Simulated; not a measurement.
**CH₅ClGaN: a reaction over two bond lengths**

A grid of calculations on CH₅ClGaN, to see where the energy is lowest and how it rises around there.

Program: an electronic-structure code. Level of theory: RHF/def2-SVP. These are calculated values, not measurements.

## (1) Reference run: CH₅ClGaN, relaxed

input.yaml

```yaml
crystal:
  periodic: [false, false, false]
  atoms:
    - { symbol: Ga, position_ang: [-1.235114, -1.022453, 0.528889] }
    - { symbol: Cl, position_ang: [0.717841, -2.75792, 0.604036] }
    - { symbol: "N", position_ang: [0.122362, -0.030171, -0.033288] }
    - { symbol: C, position_ang: [0.454045, 1.306735, -0.443856] }
    - { symbol: H, position_ang: [0.930589, -1.084921, 0.100459] }
    - { symbol: H, position_ang: [-2.650755, -1.484553, 0.936407] }
    - { symbol: H, position_ang: [0.927548, 1.317876, -1.452451] }
    - { symbol: H, position_ang: [1.172576, 1.790044, 0.25821] }
    - { symbol: H, position_ang: [-0.439091, 1.965264, -0.498406] }
basis:
  gaussian: { orbitals: def2-SVP }
hamiltonian:
  xc: hf
output:
  forces: true
relax:
  f_tol: 0.02
  max_steps: 120
  constraints: [{ distance: [1, 4] }, { distance: [0, 1] }, { distance: [2, 4] }]
  escape_saddle: false
```

Command:

```
$ dft run input.yaml --threads 1 --pin off --max-ram 2560MiB --backend cpu --events-out ev --progress --plain --runs-dir out
```

Output (excerpt; [...] marks lines left out):

```text
Warning: RAYON_NUM_THREADS=1 ignored (pool sized by the plan → 1); use --threads N
[...]
Functional definition: HF
[...]
1109 factors; integrals over basis functions are off by at most 3.0e-4 eV
[...]
mean field -67415.37307045 eV, -2477.4692645579 hartree, gradient 2.7e-5 eV, S^2 0.000000; 0 other end points of the search recorded, 0 dependent functions left out
[...]
reference -67415.37307045 eV, -2477.4692645579 hartree; 33, 33 occupied and 70, 70 virtual orbitals, 1109 factors
relax step   1: F+E_penalty+E_count = -67415.37307045 eV  Δ(F+E_penalty+E_count) = +0.000e0 eV  max|allowed force component| = 6.588e-1 eV/Å  Δτ_max = 0.0000 Å  (41 SCF iters, accepted)
[...]
relax step   3: F+E_penalty+E_count = -67415.40756749 eV  Δ(F+E_penalty+E_count) = -3.823e-3 eV  max|allowed force component| = 4.620e-2 eV/Å  Δτ_max = 0.0177 Å  (37 SCF iters, accepted)
[...]
relax step   4: F+E_penalty+E_count = -67415.40817687 eV  Δ(F+E_penalty+E_count) = -6.094e-4 eV  max|allowed force component| = 1.632e-2 eV/Å  Δτ_max = 0.0058 Å  (28 SCF iters, accepted)
  distance Cl 1 - H 4 held at 1.760050 Å   reaction = -1.2067e0 eV/Å
  distance Ga 0 - Cl 1 held at 2.613719 Å   reaction = +1.4216e0 eV/Å
  distance N 2 - H 4 held at 1.335521 Å   reaction = +3.9852e0 eV/Å
1109 factors; integrals over basis functions are off by at most 2.6e-4 eV
mean field -67415.40817687 eV, -2477.4705546951 hartree, gradient 2.6e-5 eV, S^2 0.000000; 1 other end points of the search recorded, 0 dependent functions left out
[...]
reference -67415.40817687 eV, -2477.4705546951 hartree; 33, 33 occupied and 70, 70 virtual orbitals, 1109 factors
Total energy: -67415.40817687 eV, -2477.4705546951 hartree
Atom 0 at    -1.232351    -1.018233     0.520185 Å, force     1.063829    -0.947017     0.044133 eV/Å
Atom 1 at     0.732567    -2.739911     0.600488 Å, force    -1.195550    -0.209715     0.297993 eV/Å
Atom 2 at     0.097890    -0.025316    -0.026415 Å, force     2.461288    -3.100227     0.386733 eV/Å
Atom 3 at     0.454745     1.300448    -0.441859 Å, force     0.014562     0.001764    -0.008042 eV/Å
Atom 4 at     0.927795    -1.064124     0.099091 Å, force    -2.349091     4.253880    -0.717913 eV/Å
Atom 5 at    -2.639266    -1.471260     0.927025 Å, force    -0.004709    -0.006396     0.001718 eV/Å
Atom 6 at     0.912222     1.300618    -1.434902 Å, force     0.005986    -0.003934    -0.016325 eV/Å
Atom 7 at     1.166585     1.764704     0.246680 Å, force     0.012506     0.001577     0.011353 eV/Å
Atom 8 at    -0.420187     1.952976    -0.490293 Å, force    -0.008820     0.010068     0.000350 eV/Å
Dipole moment:    -0.727989     0.624303    -0.019096 e Å
```

Run time: 12 s. Hardware: 1 thread of Intel Xeon Platinum 8488C (Sapphire Rapids), shared host; peak memory 0.24 GiB.

Along the way:

| step | energy from step 1 (eV) | largest force component (eV/Å) |
| --- | --- | --- |
| 1 | 0.0000 | 0.6588 |
| 2 | -0.0307 | 0.2332 |
| 3 | -0.0345 | 0.0462 |
| 4 | -0.0351 | 0.0163 |

Close pairs (by a distance rule), those that changed most:

| bond | before (Å) | after (Å) | change (Å) |
| --- | --- | --- | --- |
| Ga1–N3 | 1.773 | 1.748 | -0.025 |
| C4–H8 | 1.115 | 1.094 | -0.021 |
| C4–H7 | 1.114 | 1.093 | -0.021 |
| C4–H9 | 1.111 | 1.093 | -0.018 |
| Ga1–H6 | 1.544 | 1.533 | -0.011 |
| N3–C4 | 1.437 | 1.434 | -0.003 |
| Ga1–Cl2 | 2.614 | 2.614 | +0.000 |

## (2) The grid

- distance Cl2–H5 (bond that forms): 11 values from 1.197 to 2.697 Å
- distance Ga1–Cl2 (bond that breaks): 11 values from 2.016 to 3.516 Å

Relaxed at each point: all other coordinates. Energies count from a guessed transition structure relaxed with its forming and breaking bonds held. Points are written as (first, second).

Of the runs on the grid, 3 are shown in the steps below; the others differ only in the two coordinates.

## (3) The run at (1.398 Å, 3.516 Å)

input.yaml

```yaml
crystal:
  periodic: [false, false, false]
  atoms:
    - { symbol: Ga, position_ang: [-1.627557, -0.706945, 0.50036] }
    - { symbol: Cl, position_ang: [1.503601, -2.299105, 0.348262] }
    - { symbol: "N", position_ang: [-0.097086, -0.100164, 0.045779] }
    - { symbol: C, position_ang: [0.464829, 1.152287, -0.403826] }
    - { symbol: H, position_ang: [0.766672, -1.125371, 0.164717] }
    - { symbol: H, position_ang: [-2.910573, -1.404847, 0.93336] }
    - { symbol: H, position_ang: [0.929883, 1.036439, -1.386061] }
    - { symbol: H, position_ang: [1.243259, 1.494897, 0.282583] }
    - { symbol: H, position_ang: [-0.27303, 1.952713, -0.485173] }
basis:
  gaussian: { orbitals: def2-SVP }
hamiltonian:
  xc: hf
output:
  forces: true
relax:
  f_tol: 0.02
  max_steps: 50
  escape_saddle: false
  constraints: [{ distance: [1, 4] }, { distance: [0, 1] }]
scf:
  lower_state_search: "off"
```

Command:

```
$ dft run input.yaml --threads 1 --pin off --max-ram 2560MiB --backend cpu --events-out ev --progress --plain --runs-dir out
```

Output:

```text
Warning: RAYON_NUM_THREADS=1 ignored (pool sized by the plan → 1); use --threads N
The last accepted step is kept in <dir> (removed where the run ends without a failure and the disk answers)
Engine: dft, x86_64-unknown-linux-gnu
[... 1 set-up line as earlier in the session ...]
  exchange = exact_x
  correlation = 0
these checks for a lower state are left out or cut short: stability, starts, cluster_reference, orbital_swaps, neighbouring_geometries, increment
1112 factors; integrals over basis functions are off by at most 2.6e-4 eV
mean field evaluation 1: about -67410.1574 eV, gradient 3.8e1 eV
mean field evaluation 2: about -67410.2327 eV, gradient 3.8e1 eV
mean field evaluation 4: about -67414.2360 eV, gradient 4.6e0 eV
mean field evaluation 8: about -67414.3147 eV, gradient 3.1e-1 eV
mean field -67414.31584138 eV, -2477.4304121062 hartree, gradient 2.4e-6 eV, S^2 0.000000; 0 other end points of the search recorded, 0 dependent functions left out
the calculation of the forces begins
reference -67414.31584138 eV, -2477.4304121062 hartree; 33, 33 occupied and 70, 70 virtual orbitals, 1112 factors
relax step   1: F+E_penalty+E_count = -67414.31584138 eV  Δ(F+E_penalty+E_count) = +0.000e0 eV  max|allowed force component| = 8.195e-1 eV/Å  Δτ_max = 0.0000 Å  (24 SCF iters, accepted)
  distance Cl 1 - H 4 held at 1.398000 Å   reaction = -1.5214e0 eV/Å
  distance Ga 0 - Cl 1 held at 3.516000 Å   reaction = +1.4366e-1 eV/Å
these checks for a lower state are left out or cut short: stability, starts, cluster_reference, orbital_swaps, neighbouring_geometries, increment
1112 factors; integrals over basis functions are off by at most 2.6e-4 eV
mean field evaluation 16: about -67414.2573 eV, gradient 2.4e0 eV
mean field -67414.34947501 eV, -2477.4316481193 hartree, gradient 2.9e-6 eV, S^2 0.000000; 0 other end points of the search recorded, 0 dependent functions left out
the calculation of the forces begins
reference -67414.34947501 eV, -2477.4316481193 hartree; 33, 33 occupied and 70, 70 virtual orbitals, 1112 factors
relax step   2: F+E_penalty+E_count = -67414.34947501 eV  Δ(F+E_penalty+E_count) = -3.363e-2 eV  max|allowed force component| = 5.958e-1 eV/Å  Δτ_max = 0.0375 Å  (29 SCF iters, accepted)
  distance Cl 1 - H 4 held at 1.398000 Å   reaction = -1.1499e0 eV/Å
  distance Ga 0 - Cl 1 held at 3.516000 Å   reaction = +9.0446e-2 eV/Å
these checks for a lower state are left out or cut short: stability, starts, cluster_reference, orbital_swaps, neighbouring_geometries, increment
1112 factors; integrals over basis functions are off by at most 2.6e-4 eV
mean field evaluation 32: about -67414.3966 eV, gradient 2.2e-6 eV
mean field -67414.39664083 eV, -2477.4333814314 hartree, gradient 2.3e-6 eV, S^2 0.000000; 0 other end points of the search recorded, 0 dependent functions left out
the calculation of the forces begins
reference -67414.39664083 eV, -2477.4333814314 hartree; 33, 33 occupied and 70, 70 virtual orbitals, 1112 factors
relax step   3: F+E_penalty+E_count = -67414.39664083 eV  Δ(F+E_penalty+E_count) = -4.717e-2 eV  max|allowed force component| = 1.691e-1 eV/Å  Δτ_max = 0.1255 Å  (29 SCF iters, accepted)
  distance Cl 1 - H 4 held at 1.398000 Å   reaction = -2.1857e-1 eV/Å
  distance Ga 0 - Cl 1 held at 3.516000 Å   reaction = +7.7178e-2 eV/Å
these checks for a lower state are left out or cut short: stability, starts, cluster_reference, orbital_swaps, neighbouring_geometries, increment
1112 factors; integrals over basis functions are off by at most 3.2e-4 eV
mean field -67414.38252023 eV, -2477.4328625087 hartree, gradient 2.2e-6 eV, S^2 0.000000; 0 other end points of the search recorded, 0 dependent functions left out
the calculation of the forces begins
reference -67414.38252023 eV, -2477.4328625087 hartree; 33, 33 occupied and 70, 70 virtual orbitals, 1112 factors
relax step   4: F+E_penalty+E_count = -67414.38252023 eV  Δ(F+E_penalty+E_count) = +1.412e-2 eV  max|allowed force component| = 6.840e-1 eV/Å  Δτ_max = 0.1315 Å  (29 SCF iters, rejected (line search))
  distance Cl 1 - H 4 held at 1.398000 Å   reaction = +6.6389e-2 eV/Å
  distance Ga 0 - Cl 1 held at 3.516000 Å   reaction = +2.7085e-1 eV/Å
these checks for a lower state are left out or cut short: stability, starts, cluster_reference, orbital_swaps, neighbouring_geometries, increment
1112 factors; integrals over basis functions are off by at most 2.8e-4 eV
mean field -67414.40276288 eV, -2477.4336064123 hartree, gradient 2.5e-6 eV, S^2 0.000000; 0 other end points of the search recorded, 0 dependent functions left out
the calculation of the forces begins
reference -67414.40276288 eV, -2477.4336064123 hartree; 33, 33 occupied and 70, 70 virtual orbitals, 1112 factors
relax step   5: F+E_penalty+E_count = -67414.40276288 eV  Δ(F+E_penalty+E_count) = -6.122e-3 eV  max|allowed force component| = 6.386e-2 eV/Å  Δτ_max = 0.0635 Å  (30 SCF iters, accepted)
  distance Cl 1 - H 4 held at 1.398000 Å   reaction = +1.6554e-1 eV/Å
  distance Ga 0 - Cl 1 held at 3.516000 Å   reaction = +1.2559e-1 eV/Å
these checks for a lower state are left out or cut short: stability, starts, cluster_reference, orbital_swaps, neighbouring_geometries, increment
1112 factors; integrals over basis functions are off by at most 2.9e-4 eV
mean field -67414.40282088 eV, -2477.4336085440 hartree, gradient 2.6e-6 eV, S^2 0.000000; 0 other end points of the search recorded, 0 dependent functions left out
the calculation of the forces begins
reference -67414.40282088 eV, -2477.4336085440 hartree; 33, 33 occupied and 70, 70 virtual orbitals, 1112 factors
relax step   6: F+E_penalty+E_count = -67414.40282088 eV  Δ(F+E_penalty+E_count) = -5.801e-5 eV  max|allowed force component| = 2.922e-2 eV/Å  Δτ_max = 0.0148 Å  (28 SCF iters, accepted)
  distance Cl 1 - H 4 held at 1.398000 Å   reaction = +2.1195e-1 eV/Å
  distance Ga 0 - Cl 1 held at 3.516000 Å   reaction = +8.8053e-2 eV/Å
these checks for a lower state are left out or cut short: stability, starts, cluster_reference, orbital_swaps, neighbouring_geometries, increment
1112 factors; integrals over basis functions are off by at most 2.9e-4 eV
mean field evaluation 64: about -67414.4030 eV, gradient 9.2e-4 eV
mean field -67414.40303104 eV, -2477.4336162672 hartree, gradient 8.0e-6 eV, S^2 0.000000; 0 other end points of the search recorded, 0 dependent functions left out
the calculation of the forces begins
reference -67414.40303104 eV, -2477.4336162672 hartree; 33, 33 occupied and 70, 70 virtual orbitals, 1112 factors
relax step   7: F+E_penalty+E_count = -67414.40303104 eV  Δ(F+E_penalty+E_count) = -2.102e-4 eV  max|allowed force component| = 9.668e-3 eV/Å  Δτ_max = 0.0120 Å  (17 SCF iters, accepted)
  distance Cl 1 - H 4 held at 1.398000 Å   reaction = +2.2334e-1 eV/Å
  distance Ga 0 - Cl 1 held at 3.516000 Å   reaction = +1.0001e-1 eV/Å
Total energy: -67414.40303104 eV, -2477.4336162672 hartree
Atom 0 at    -1.613648    -0.689596     0.492961 Å, force     0.078044    -0.053132    -0.000097 eV/Å
Atom 1 at     1.411816    -2.479219     0.415022 Å, force    -0.188249     0.249680    -0.033123 eV/Å
Atom 2 at    -0.147605    -0.002164     0.028356 Å, force     0.002746    -0.009668     0.002152 eV/Å
Atom 3 at     0.450782     1.224565    -0.421031 Å, force    -0.006859     0.000358     0.001170 eV/Å
Atom 4 at     0.813177    -1.236709     0.186537 Å, force     0.104799    -0.191537     0.032860 eV/Å
Atom 5 at    -2.817567    -1.508696     0.944371 Å, force     0.002887     0.000415    -0.000660 eV/Å
Atom 6 at     0.922446     1.089417    -1.399528 Å, force     0.001677     0.001744     0.004578 eV/Å
Atom 7 at     1.235976     1.547988     0.269662 Å, force    -0.000129    -0.000918    -0.005086 eV/Å
Atom 8 at    -0.255379     2.054319    -0.516348 Å, force     0.005084     0.003059    -0.001794 eV/Å
Dipole moment:    -1.195930     0.551370     0.073659 e Å
Checks for a lower state left out: stability, starts, cluster_reference, orbital_swaps, neighbouring_geometries, increment
```

Run time: 16 s. Hardware: 1 thread of Intel Xeon Platinum 8488C (Sapphire Rapids), shared host; peak memory 0.23 GiB.

Step by step: (the energy doesn't fall at every step)

| step | energy from step 1 (eV) | largest force component (eV/Å) |
| --- | --- | --- |
| 1 | 0.0000 | 0.8195 |
| 2 | -0.0336 | 0.5958 |
| 3 | -0.0808 | 0.1691 |
| 4 | -0.0667 | 0.6840 |
| 5 | -0.0869 | 0.0639 |
| 6 | -0.0870 | 0.0292 |
| 7 | -0.0872 | 0.0097 |

Distances of close pairs at the start and the end, largest changes first:

| bond | before (Å) | after (Å) | change (Å) |
| --- | --- | --- | --- |
| Ga1–N3 | 1.708 | 1.685 | -0.023 |
| N3–C4 | 1.444 | 1.437 | -0.008 |
| C4–H9 | 1.092 | 1.094 | +0.002 |
| C4–H7 | 1.093 | 1.095 | +0.002 |
| C4–H8 | 1.093 | 1.095 | +0.002 |
| Ga1–H6 | 1.523 | 1.525 | +0.001 |
| Cl2–H5 | 1.398 | 1.398 | +0.000 |

On the map this point reads 23 kcal/mol.

## (4) Point (2.697 Å, 2.217 Å)

input.yaml

```yaml
crystal:
  periodic: [false, false, false]
  atoms:
    - { symbol: Ga, position_ang: [-0.989791, -1.258665, 0.531269] }
    - { symbol: Cl, position_ang: [0.321004, -3.030373, 0.772013] }
    - { symbol: "N", position_ang: [0.258045, -0.100991, -0.020841] }
    - { symbol: C, position_ang: [0.42394, 1.268095, -0.427626] }
    - { symbol: H, position_ang: [1.11567, -0.587324, -0.048858] }
    - { symbol: H, position_ang: [-2.508453, -1.253097, 0.815028] }
    - { symbol: H, position_ang: [0.7992, 1.355701, -1.451951] }
    - { symbol: H, position_ang: [1.113301, 1.815392, 0.222749] }
    - { symbol: H, position_ang: [-0.532919, 1.791166, -0.391779] }
basis:
  gaussian: { orbitals: def2-SVP }
hamiltonian:
  xc: hf
output:
  forces: true
relax:
  f_tol: 0.02
  max_steps: 50
  escape_saddle: false
  constraints: [{ distance: [1, 4] }, { distance: [0, 1] }]
scf:
  lower_state_search: "off"
```

Command:

```
$ dft run input.yaml --threads 1 --pin off --max-ram 2560MiB --backend cpu --events-out ev --progress --plain --runs-dir out
```

Output (excerpt; [...] marks lines left out):

```text
Warning: RAYON_NUM_THREADS=1 ignored (pool sized by the plan → 1); use --threads N
[...]
[... 1 set-up line as earlier in the session ...]
[...]
1105 factors; integrals over basis functions are off by at most 3.0e-4 eV
[...]
mean field -67418.24509863 eV, -2477.5748096468 hartree, gradient 1.5e-6 eV, S^2 0.000000; 0 other end points of the search recorded, 0 dependent functions left out
[...]
reference -67418.24509863 eV, -2477.5748096468 hartree; 33, 33 occupied and 70, 70 virtual orbitals, 1105 factors
relax step   1: F+E_penalty+E_count = -67418.24509863 eV  Δ(F+E_penalty+E_count) = +0.000e0 eV  max|allowed force component| = 7.560e-1 eV/Å  Δτ_max = 0.0000 Å  (26 SCF iters, accepted)
[...]
relax step   4: F+E_penalty+E_count = -67418.28066021 eV  Δ(F+E_penalty+E_count) = -5.994e-4 eV  max|allowed force component| = 2.361e-2 eV/Å  Δτ_max = 0.0148 Å  (14 SCF iters, accepted)
[...]
Atom 0 at    -0.962416    -1.245929     0.522498 Å, force     0.369765    -0.531155     0.077982 eV/Å
Atom 1 at     0.289533    -3.056696     0.784870 Å, force    -0.564823    -0.012750     0.109068 eV/Å
Atom 2 at     0.309243    -0.110400    -0.027798 Å, force     0.005509     0.001898    -0.001588 eV/Å
Atom 3 at     0.408288     1.269512    -0.425117 Å, force    -0.007915    -0.003551     0.001192 eV/Å
Atom 4 at     1.162259    -0.642480    -0.042006 Å, force     0.194229     0.545087    -0.185853 eV/Å
Atom 5 at    -2.483435    -1.182421     0.791076 Å, force    -0.000007    -0.000149    -0.000553 eV/Å
Atom 6 at     0.766492     1.380077    -1.453232 Å, force     0.002482    -0.001078     0.000422 eV/Å
Atom 7 at     1.080863     1.840206     0.222579 Å, force     0.002178    -0.002082    -0.000151 eV/Å
Atom 8 at    -0.570830     1.748036    -0.372867 Å, force    -0.001420     0.003781    -0.000518 eV/Å
Dipole moment:    -0.247068     0.554230    -0.106085 e Å
Checks for a lower state left out: stability, starts, cluster_reference, orbital_swaps, neighbouring_geometries, increment
```

Run time: 11 s. Hardware: 1 thread of Intel Xeon Platinum 8488C (Sapphire Rapids), shared host; peak memory 0.23 GiB.

That is −66 kcal/mol from the zero.

[end of part 1 of 2]
